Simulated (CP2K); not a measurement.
**CH3ClGeI (SMILES [CH3][Ge]([Cl])[I]) at AM1**

What is the vertical electron affinity of CH3ClGeI at AM1? 

The calculation is run with CP2K 2026.2.

3 further runs of the same task are left out: 1 that didn't finish, 2 set aside as unsound or not needed.

## 1. Starting point

CH3ClGeI: 7 atoms, total charge 0, spin state doublet. SMILES: `[CH3][Ge]([Cl])[I]`. The shape comes from GFN2-xTB, which is rough for such elements, and wasn't checked as a minimum.

Bond lengths: C1–Ge2 2.079 Å, Ge2–Cl3 2.170 Å, Ge2–I4 2.586 Å, C1–H5 1.085 Å, C1–H6 1.086 Å, C1–H7 1.084 Å. Angles: C1–Ge2–Cl3 103.4°, C1–Ge2–I4 103.4°, Cl3–Ge2–I4 105.8°, Ge2–C1–H5 109.9°, Ge2–C1–H6 106.0°, Ge2–C1–H7 109.1°, H5–C1–H6 110.7°, H5–C1–H7 110.7°, H6–C1–H7 110.4°.

## 2. The energy at AM1

File gas.inp:

```
&global
  project_name gas
  run_type ENERGY
  print_level MEDIUM
&end global

&force_eval
  method QS
  &dft
    charge 0
    multiplicity 2
    uks T
    &qs
      method AM1
      eps_default 1.0E-10
      &se
        &coulomb
          cutoff [angstrom] 50
          rc_range [angstrom] 0
        &end coulomb
        &exchange
          cutoff [angstrom] 50
          rc_range [angstrom] 0
        &end exchange
      &end se
    &end qs
    &poisson
      periodic NONE
      poisson_solver ANALYTIC
    &end poisson
    &scf
      scf_guess ATOMIC
      eps_scf 1.0E-06
      max_scf 80
      added_mos 4
      &diagonalization
        algorithm STANDARD
      &end diagonalization
      &mixing
        method DIRECT_P_MIXING
        alpha 0.4
      &end mixing
    &end scf
    &print
      &moments
        periodic F
        reference COM
        max_moment 1
      &end moments
      &mo ON
        energies T
        occupation_numbers T
        ndigits 6
        &each
          qs_scf 0
        &end each
        add_last NUMERIC
      &end mo
      &hirshfeld OFF
      &end hirshfeld
    &end print
  &end dft
  &subsys
    &cell
      abc [angstrom] 19.3 20 17.9
      periodic NONE
    &end cell
    &coord
      UNIT bohr
      C     -0.1762737     1.8464325    -0.0433692
      Ge     1.1087968    -1.6848042    -1.1885621
      Cl     3.2130635    -3.0297034     2.0629195
      I     -2.9675314    -4.3756419    -1.3446724
      H     -1.4649346     2.6078976    -1.4432783
      H     -1.1427930     1.5439251     1.7422897
      H      1.4296723     3.0919132     0.2146918
    &end coord
    &topology
      &center_coordinates
      &end center_coordinates
    &end topology
  &end subsys
&end force_eval
```

Run with:

```bash
$ OMP_NUM_THREADS=1 cp2k.psmp -i gas.inp > gas.out 2>&1
```

The program printed, cut to the lines that bear on the results:

```text
CP2K| version string:                                       CP2K version 2026.2
[...]
 GLOBAL| Method name                                                        CP2K
[...]
 GLOBAL| Run type                                                         ENERGY
[...]
                             - Atoms:                                          7
[...]
                             - Spherical basis functions:                     19
[...]
 Number of electrons:                                                         13
[...]
     1 P_Mix/Diag. 0.40E+00    0.0     0.40250450       -32.2930372727 -3.23E+01
[...]
    36 DIIS/Diag.  0.18E-06    0.0     0.00000043       -35.7944746202 -1.73E-12
  *** SCF run converged in    36 steps ***
  Core-core repulsion energy [eV]:                           1158.51514567958793
  Core Hamiltonian energy [eV]:                             -1587.20290592453830
  Two-electron integral energy [eV]:                        -1090.65885717881793
  Electronic energy [eV]:                                   -2132.53233451394726
  Total energy [eV]:                                         -974.01718883435922
  Atomic reference energy [eV]:                               973.20956679098913
  Heat of formation [kcal/mol]:                               -18.62420823682375
[...]
 SE_DIPOLE| Moment [Debye]         -0.04564300      -2.02113091       1.44516112
 SE_DIPOLE| Derivative [a.u.]       0.00000000       0.00000000       0.00000000
 ENERGY| Total FORCE_EVAL ( QS ) energy [hartree]            -35.794474620212306
[...]
```

Run time: 0.34 s. Hardware: 1 thread of Arm Neoverse V1, shared host.

## 3. The singlet anion at the same level

File calc.inp:

```
&GLOBAL
    PROJECT_NAME calc
    RUN_TYPE ENERGY
    PRINT_LEVEL MEDIUM
&END GLOBAL
&FORCE_EVAL
    METHOD Quickstep
    &DFT
        CHARGE -1
        MULTIPLICITY 1
        &QS
            METHOD AM1
            EPS_DEFAULT 1.0E-10
            &SE
                &COULOMB
                    CUTOFF [angstrom] 50
                    RC_RANGE [angstrom] 0
                &END COULOMB
                &EXCHANGE
                    CUTOFF [angstrom] 50
                    RC_RANGE [angstrom] 0
                &END EXCHANGE
            &END SE
        &END QS
        &POISSON
            PERIODIC NONE
            POISSON_SOLVER ANALYTIC
        &END POISSON
        &SCF
            SCF_GUESS ATOMIC
            EPS_SCF 1.0E-06
            MAX_SCF 150
            &DIAGONALIZATION
                ALGORITHM STANDARD
            &END DIAGONALIZATION
            &MIXING
                METHOD DIRECT_P_MIXING
                ALPHA 0.4
            &END MIXING
        &END SCF
        &PRINT
            &MOMENTS
                PERIODIC F
                REFERENCE COM
                MAX_MOMENT 1
            &END MOMENTS
            &MO ON
                ENERGIES T
                OCCUPATION_NUMBERS T
                NDIGITS 6
                &EACH
                    QS_SCF 0
                &END EACH
                ADD_LAST NUMERIC
            &END MO
            &HIRSHFELD OFF
            &END HIRSHFELD
        &END PRINT
    &END DFT
    &SUBSYS
        &CELL
            ABC [angstrom] 19.3 20 17.9
            PERIODIC NONE
        &END CELL
        &COORD
            UNIT bohr
            C     -0.1762737     1.8464325    -0.0433692
            Ge     1.1087968    -1.6848042    -1.1885621
            Cl     3.2130635    -3.0297034     2.0629195
            I     -2.9675314    -4.3756419    -1.3446724
            H     -1.4649346     2.6078976    -1.4432783
            H     -1.1427930     1.5439251     1.7422897
            H      1.4296723     3.0919132     0.2146918
        &END COORD
        &TOPOLOGY
            &CENTER_COORDINATES
            &END CENTER_COORDINATES
        &END TOPOLOGY
    &END SUBSYS
&END FORCE_EVAL
```

Run with:

```bash
$ OMP_NUM_THREADS=1 cp2k.psmp -i calc.inp -o calc.out
```

The program printed, cut to the lines that bear on the results:

```text
CP2K| version string:                                       CP2K version 2026.2
[...]
 GLOBAL| Method name                                                        CP2K
[...]
 GLOBAL| Run type                                                         ENERGY
[...]
                             - Atoms:                                          7
[...]
                             - Spherical basis functions:                     19
[...]
 Number of electrons:                                                         26
[...]
     1 P_Mix/Diag. 0.40E+00    0.0     0.72988559       -32.5874630813 -3.26E+01
[...]
    22 DIIS/Diag.  0.28E-06    0.0     0.00000082       -35.9046678190 -2.10E-12
  *** SCF run converged in    22 steps ***
  Core-core repulsion energy [eV]:                           1158.51514567958793
  Core Hamiltonian energy [eV]:                             -1625.01474020566229
  Two-electron integral energy [eV]:                        -1021.03220747633873
  Electronic energy [eV]:                                   -2135.53084394383131
  Total energy [eV]:                                         -977.01569826424361
  Atomic reference energy [eV]:                               973.20956679098913
  Heat of formation [kcal/mol]:                               -87.77148384760054
[...]
 SE_DIPOLE| Moment [Debye]          4.11935101       0.86965869      -0.14828832
 SE_DIPOLE| Derivative [a.u.]       0.00000000       0.00000000       0.00000000
 ENERGY| Total FORCE_EVAL ( QS ) energy [hartree]            -35.904667818973934
[...]
```

Wall time 0.28 s (1 thread of Arm Neoverse V1, shared host).

## 4. Summary of results

Level: AM1.

| quantity | value |
| --- | --- |
| doublet CH3ClGeI: total energy | -35.79447 Eh |
| doublet CH3ClGeI: dipole moment | 2.49 D |
| doublet CH3ClGeI: HOMO energy (highest over α and β) | -10.07 eV |
| doublet CH3ClGeI: LUMO energy (lowest over α and β) | -2.62 eV |
| doublet CH3ClGeI: heat of formation | -18.6 kcal/mol |
| singlet anion: total energy | -35.90467 Eh |
| singlet anion: HOMO energy | -3.46 eV |
| singlet anion: heat of formation | -87.8 kcal/mol |
| vertical electron affinity (to the singlet anion) | 2.999 eV |

At fixed nuclei the extra electron is bound by 3.00 eV (69 kcal/mol). A minimal valence basis can't be trusted even for the sign of an electron affinity.
